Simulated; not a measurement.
**AlClHI: rigid scan of one bond length in Python**

How does the energy of AlClHI change as one bond is stretched? Wanted for AlClHI: a rigid scan of one bond length.

All numbers are computed with the Python package of the program. Level of theory: PBE0/def2-SVP.

### Step 1. Starting point

Bond lengths: Cl1–Al2 2.160 Å, Al2–I3 2.562 Å, Al2–H4 1.647 Å. Angles: Cl1–Al2–I3 118.3°, Cl1–Al2–H4 123.2°, I3–Al2–H4 118.5°.

The script holds or builds the structure itself.

### Step 2. The script

File scan_alclhi.py:

```python
# -*- coding: utf-8 -*-
"""Stretching a bond of AlClHI, the rest held rigid."""

import warnings

import dft
import numpy as np


def main():
    warnings.simplefilter("ignore", dft.DeckWarning)

    geometry_ang = [
        ("Cl", (-2.0722, 0.0174, -0.5676)),
        ("Al", (0.016, 0.2011, -0.0448)),
        ("I", (1.2673, -1.9012, 0.7154)),
        ("H", (0.8445, 1.6224, -0.1233)),
    ]
    mol = dft.Crystal.molecule()
    for symbol, xyz in geometry_ang:
        mol = mol.atom(symbol, xyz)

    symbols = [site.symbol for site in mol.cartesian_sites]
    start = np.array([site.position_ang for site in mol.cartesian_sites])
    axis = (start[2] - start[1]) / np.linalg.norm(start[2] - start[1])
    moving = [2]
    lengths, energies = [2.18, 2.36, 2.56, 2.82, 3.2, 3.84, 4.61, 5.64], []
    for length in lengths:
        xyz = start.copy()
        xyz[moving] += (length - np.linalg.norm(start[2] - start[1])) * axis
        point = dft.Crystal.molecule()
        for symbol, place in zip(symbols, xyz):
            point = point.atom(symbol, place.tolist())
        job = point.calculation().basis(gaussian="def2-SVP").functional("PBE0")
        r = job.run(threads=1).report
        energies.append(r["free_energy_ev"])
        print(f"r = {length:6.3f} A  E = {energies[-1]:.5f} eV  <S^2> = {abs(r['mean_field']['state']['spin_squared']):.3f}")

    print("energy above the lowest point (eV):", [round(e - min(energies), 3) for e in energies])


if __name__ == "__main__":
    main()
```

### Step 3. Launch

On the command line:

```bash
python scan_alclhi.py
```

What it wrote:

```text
r =  2.180 A  E = -27226.40485 eV  <S^2> = 0.000
r =  2.360 A  E = -27226.98468 eV  <S^2> = 0.000
r =  2.560 A  E = -27226.99188 eV  <S^2> = 0.000
r =  2.820 A  E = -27226.54532 eV  <S^2> = 0.000
r =  3.200 A  E = -27225.63452 eV  <S^2> = 0.000
r =  3.840 A  E = -27224.29626 eV  <S^2> = 0.000
r =  4.610 A  E = -27223.27223 eV  <S^2> = 0.000
r =  5.640 A  E = -27222.61469 eV  <S^2> = 0.000
energy above the lowest point (eV): [0.587, 0.007, 0.0, 0.447, 1.357, 2.696, 3.72, 4.377]
```

Run time: 19 s. Hardware: 1 thread of Arm Neoverse V1, shared host; peak memory 0.2 GiB.

### Step 4. Run by run

One row for each of the 8 runs:

```tsv
run	distance (Å)	energy from run 3 (eV)	SCF cycles	CPU time (s)
1	2.18	0.5870	15	2
2	2.36	0.0072	15	1.9
3	2.56	0.0000	15	1.9
4	2.82	0.4466	16	1.9
5	3.20	1.3574	15	1.9
6	3.84	2.6956	19	1.9
7	4.61	3.7196	49	3.2
8	5.64	4.3772	65	4
```

### Step 5. Outcome

```
                  quantity     value
             runs compared         8
           range of energy  4.377 eV
lowest point, distance (Å)      2.56
```

In words: The curve has its lowest point inside the range, at 2.56. The ends stand 0.587 and 4.38 eV above it. The rest of the molecule is held rigid at a force-field or estimated start geometry, and the basis set is modest; single-reference methods fail as a bond breaks. def2 sets replace the cores of elements past krypton by effective core potentials. The orbitals are restricted, so S² is zero by construction. Toward dissociation an unrestricted state can lie under the restricted one, by tenths of an eV for polar bonds under a functional and by 1 to 2 eV or more for others.
